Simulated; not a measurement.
# C2H8GeSi: vertical energies of changing the electron count from a Python script

What does it cost to change the electron count of C2H8GeSi? Wanted for C2H8GeSi: vertical energies of changing the electron count. SMILES: C=C[SiH2][GeH3].

All numbers are computed with the Python package of the program. Level of theory: PBE/def2-SVPD.

**1. The system**

Bond lengths: C1–C2 1.341 Å, C2–Si3 1.883 Å, Si3–Ge4 2.318 Å, C1–H5 1.069 Å, C1–H6 1.083 Å, C2–H7 1.087 Å, Si3–H8 1.473 Å, Si3–H9 1.440 Å, Ge4–H10 1.506 Å, Ge4–H11 1.571 Å, Ge4–H12 1.565 Å. Angles (14 of 18 angles, heavy atoms first): C1–C2–Si3 122.1°, C2–Si3–Ge4 108.6°, C1–C2–H7 121.2°, Si3–C2–H7 116.7°, C2–C1–H5 118.2°, C2–C1–H6 119.1°, C2–Si3–H8 107.2°, C2–Si3–H9 108.5°, Ge4–Si3–H8 112.0°, Ge4–Si3–H9 110.5°, Si3–Ge4–H10 111.8°, Si3–Ge4–H11 109.5°, Si3–Ge4–H12 109.4°, H5–C1–H6 122.2°.

The script holds or builds the structure itself.

**2. Script**

c2h8gesi.py

```python
"""Removing and adding an electron on C2H8GeSi at fixed geometry."""

import dft as az


def energy_of(molecule, charge=0, unpaired=0):
    calc = (
        molecule.calculation()
        .basis(gaussian="def2-SVPD")
        .functional("pbe")
    )
    if charge:
        calc = calc.charge(charge)
    if unpaired:
        calc = calc.spin("collinear", total=unpaired)
    report = calc.run(threads=1).report
    if report["published_state_doubts"]:
        print("  doubts:", report["published_state_doubts"])
    return report["free_energy_ev"]

GEOMETRY = """
C    -2.04210    1.08980    0.97070
C    -0.84260    0.91240    0.39840
Si   -0.12340   -0.80020    0.09160
Ge    1.92640   -0.56400   -0.96410
H    -2.37360    2.09010    1.14940
H    -2.58420    0.22700    1.33800
H    -0.24970    1.75830    0.06050
H    -1.09010   -1.53690   -0.74110
H     0.03520   -1.46340    1.35950
H     2.91440    0.18420   -0.10830
H     2.52600   -1.98320   -1.26910
H     1.72150    0.14070   -2.34640
"""


def main() -> None:
    system = az.Crystal.molecule()
    for line in GEOMETRY.strip().splitlines():
        symbol, *xyz = line.split()
        system = system.atom(symbol, [float(v) for v in xyz])

    # delta-SCF style differences, no relaxation
    parent = energy_of(system, 0, 0)
    cation = energy_of(system, 1, 1)
    print(f"E(N)   = {parent:.5f} eV")
    print(f"E(N-1) = {cation:.5f} eV  (1 unpaired)")
    print(f"vertical ionisation energy {cation - parent:.3f} eV")
    anion = energy_of(system, -1, 1)
    print(f"E(N+1) = {anion:.5f} eV  (1 unpaired)")
    print(f"vertical electron affinity {parent - anion:.3f} eV" + ("" if anion < parent else " (unbound in this basis)"))
    print(f"fundamental gap IP - EA = {cation + anion - 2 * parent:.3f} eV")


if __name__ == "__main__":
    main()
```

**3. What the engine is handed**

The engine receives this input (first run):

```yaml
crystal:
  periodic: [false, false, false]
  atoms:
    - { symbol: C, position_ang: [-2.0421, 1.0898, 0.9707] }
    - { symbol: C, position_ang: [-0.8426, 0.9124, 0.3984] }
    - { symbol: Si, position_ang: [-0.1234, -0.8002, 0.0916] }
    - { symbol: Ge, position_ang: [1.9264, -0.564, -0.9641] }
    - { symbol: H, position_ang: [-2.3736, 2.0901, 1.1494] }
    - { symbol: H, position_ang: [-2.5842, 0.227, 1.338] }
    - { symbol: H, position_ang: [-0.2497, 1.7583, 0.0605] }
    - { symbol: H, position_ang: [-1.0901, -1.5369, -0.7411] }
    - { symbol: H, position_ang: [0.0352, -1.4634, 1.3595] }
    - { symbol: H, position_ang: [2.9144, 0.1842, -0.1083] }
    - { symbol: H, position_ang: [2.526, -1.9832, -1.2691] }
    - { symbol: H, position_ang: [1.7215, 0.1407, -2.3464] }
basis:
  gaussian:
    orbitals: def2-SVPD
hamiltonian:
  xc: pbe
```

**4. The run**

Launch:

```
> python c2h8gesi.py
```

Standard output:

```text
E(N)   = -66572.25367 eV
E(N-1) = -66562.68119 eV  (1 unpaired)
vertical ionisation energy 9.572 eV
E(N+1) = -66571.45295 eV  (1 unpaired)
vertical electron affinity -0.801 eV (unbound in this basis)
fundamental gap IP - EA = 10.373 eV
```

Run time: 2.1 min. Hardware: 1 thread of Arm Neoverse V1, shared host; peak memory 0.54 GiB.

**5. What changed from run to run**

The engine's inputs for the other runs:

Run 2, against run 1:

```diff
@@ -20,0 +21,4 @@
+magnetization:
+  spin_polarized: true
+  initial_magnetization: 1.0
+total_charge: 1.0
```

Run 3, against run 1:

```diff
@@ -20,0 +21,4 @@
+magnetization:
+  spin_polarized: true
+  initial_magnetization: 1.0
+total_charge: -1.0
```

**6. The runs side by side**

One row for each of the 3 runs:

```tsv
run	system	unpaired or total moment	energy (eV)	<S²>	SCF cycles	CPU time (s)
1	C2H8GeSi	not set	-66572.2537	0.00	18	8.1
2	C2H8GeSi, charge +1	1	-66562.6812	0.75	59	53
3	C2H8GeSi, charge -1	1	-66571.4529	0.75	85	66
```

Totals carry meaning only in balanced differences at one level of theory.

**7. Summary of results**

```
                  quantity      value
vertical ionisation energy   9.572 eV
vertical electron affinity  -0.801 eV
             runs compared          3
```

The ionisation energy is a difference of two total energies at the neutral geometry. The added electron isn't bound in this basis, so the negative affinity reflects the basis as much as the molecule. At this unrelaxed geometry removing an electron costs 9.57 eV and an added one is unbound in this basis (by 0.80 eV). The geometry is a force-field or estimated start, not a minimum of this method, and the basis set is short of its limit. All parts are taken at fixed geometry, without zero-point energy. At an unrelaxed start these energies can be a whole eV from those at the minimum, and a small affinity can change sign. A negative electron affinity means that the anion is unbound here; its size hangs on the basis and tends to about zero as the basis grows, and so does its part in any gap built on it.
